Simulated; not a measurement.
# ZrCl4 (zirconium tetrachloride) at RPA@PBE/def2-SVP (core potential)

Aim: the energy change on altering one bond length of ZrCl4 (zirconium tetrachloride) at RPA@PBE/def2-SVP (core potential), from 2 runs. 

Program for the calculation: unnamed code.

2 further runs of the same task are left out: 2 set aside as unsound or not needed.

## Step 1: The system as given

The species is ZrCl4 (5 atoms), meant as a singlet with charge 0. As SMILES, `Cl[Zr](Cl)(Cl)Cl`. Geometry: relaxed at PBE0-D4/def2-TZVP.

Bond lengths: Cl1–Zr2 2.316 Å, Zr2–Cl3 2.316 Å, Zr2–Cl4 2.316 Å, Zr2–Cl5 2.316 Å. Angles: Cl1–Zr2–Cl3 109.5°, Cl1–Zr2–Cl4 109.5°, Cl1–Zr2–Cl5 109.5°, Cl3–Zr2–Cl4 109.5°, Cl3–Zr2–Cl5 109.5°, Cl4–Zr2–Cl5 109.5°.

## Step 2: A single-point energy at RPA@PBE/def2-SVP (core potential)

Contents of in.yaml:

```yaml
crystal:
  periodic: [false, false, false]
  atoms:
    - symbol: Cl
      position_ang: [-0.109970, -0.230800, 2.301810]
    - symbol: Zr
      position_ang: [0.000020, 0.000000, -0.000020]
    - symbol: Cl
      position_ang: [1.545400, -1.499220, -0.853260]
    - symbol: Cl
      position_ang: [-2.081750, -0.430080, -0.919260]
    - symbol: Cl
      position_ang: [0.646280, 2.160110, -0.529270]
basis:
  gaussian:
    orbitals: def2-SVP
hamiltonian:
  xc: pbe
correlation:
  method: rpa
  frozen_orbitals: {Cl: 5, Zr: 0}
accuracy: high
```

The run is started by

```
$ dft run in.yaml --threads 1 --pin off --max-ram 3480MiB --events-out events.jsonl --progress --plain --runs-dir runs
```

Output:

```text
Warning: RAYON_NUM_THREADS=1 ignored (pool sized by the plan → 1); use --threads N
Functional definition: PBE
  name "PBE"
  parameter kappa = 0.804
  parameter beta = 0.06672455060314922
  exchange = pbe_x(kappa = kappa, mu = beta*pi^2/3)
  correlation = pbe_c(beta = beta)
2057 factors; integrals over basis functions are off by at most 7.0e-8 eV
mean field evaluation 1: about -51343.4331 eV, gradient 1.7e1 eV
mean field evaluation 2: about -51343.4272 eV, gradient 1.7e1 eV
mean field evaluation 4: about -51344.0799 eV, gradient 5.5e0 eV
mean field evaluation 8: about -51344.1669 eV, gradient 6.8e-3 eV
mean field evaluation 16: about -51344.1669 eV, gradient 1.6e-7 eV
mean field -51344.16691158 eV, -1886.8633316744 hartree, gradient 2.0e-8 eV, S^2 0.000000; 0 other end points of the search recorded, 0 dependent functions left out
20 core orbitals not correlated: weight in the atoms' cores, before any rotation towards them, 1.000 or more for the frozen orbitals, at most 0.000 for the correlated occupied ones
reference -51272.34339144 eV, -1884.2238659929 hartree; 20, 20 occupied and 63, 63 virtual orbitals, 2057 factors
Total energy: -51305.06745280 eV, -1885.4264530666 hartree
```

It took 10 s on 1 thread of Intel Xeon 6975P-C (Granite Rapids), shared host; peak memory 0.44 GiB.

## Step 3: The distorted shape, same level

Contents of in.yaml:

```yaml
crystal:
  periodic: [false, false, false]
  atoms:
    - {symbol: Cl, position_ang: [0.202322, -0.166283, 2.439708]}
    - {symbol: Zr, position_ang: [0.312312, 0.064517, 0.137878]}
    - {symbol: Cl, position_ang: [1.857692, -1.434703, -0.715362]}
    - {symbol: Cl, position_ang: [-2.081750, -0.430080, -0.919260]}
    - {symbol: Cl, position_ang: [0.958572, 2.224627, -0.391372]}
basis:
  gaussian:
    orbitals: def2-SVP
total_charge: 0
hamiltonian:
  xc: pbe
correlation:
  method: rpa
  frozen_orbitals: {Cl: 5, Zr: 0}
accuracy: high
```

The run is started by

```
$ dft run in.yaml --threads 1 --pin off --max-ram 3480MiB --events-out events.jsonl --progress --plain --runs-dir runs
```

Output, shortened:

```text
Warning: RAYON_NUM_THREADS=1 ignored (pool sized by the plan → 1); use --threads N
[... 6 set-up lines as earlier in the session ...]
2062 factors; integrals over basis functions are off by at most 5.0e-9 eV
mean field evaluation 1: about -51342.6238 eV, gradient 1.9e1 eV
mean field evaluation 2: about -51342.6194 eV, gradient 1.9e1 eV
mean field evaluation 4: about -51343.2361 eV, gradient 1.2e1 eV
mean field evaluation 8: about -51343.6509 eV, gradient 3.6e-1 eV
mean field evaluation 16: about -51343.6511 eV, gradient 7.0e-5 eV
mean field -51343.65106519 eV, -1886.8443746692 hartree, gradient 2.1e-8 eV, S^2 0.000000; 0 other end points of the search recorded, 0 dependent functions left out
20 core orbitals not correlated: weight in the atoms' cores, before any rotation towards them, 1.000 or more for the frozen orbitals, at most 0.000 for the correlated occupied ones
reference -51271.72822581 eV, -1884.2012590730 hartree; 20, 20 occupied and 63, 63 virtual orbitals, 2062 factors
Total energy: -51304.48875203 eV, -1885.4051862056 hartree
```

It took 11 s on 1 thread of Intel Xeon 6975P-C (Granite Rapids), shared host; peak memory 0.44 GiB.

## Step 4: Outcome

At RPA@PBE/def2-SVP (core potential), 20 core orbitals frozen:

| quantity | value |
| --- | --- |
| first shape: total energy | -1885.42645 Eh |
| first shape: RPA correlation energy (valence) | -1202.6 mEh |
| distorted shape: total energy | -1885.40519 Eh |
| distorted shape: RPA correlation energy (valence) | -1203.9 mEh |
| energy change with the Zr2–Cl4 bond stretched from 2.316 to 2.663 Å | 0.579 eV |

In words: With the Zr2–Cl4 bond stretched from 2.316 to 2.663 Å the energy rises by 0.58 eV (13.3 kcal/mol). The first shape isn't relaxed at this level, so the change isn't measured from a minimum.
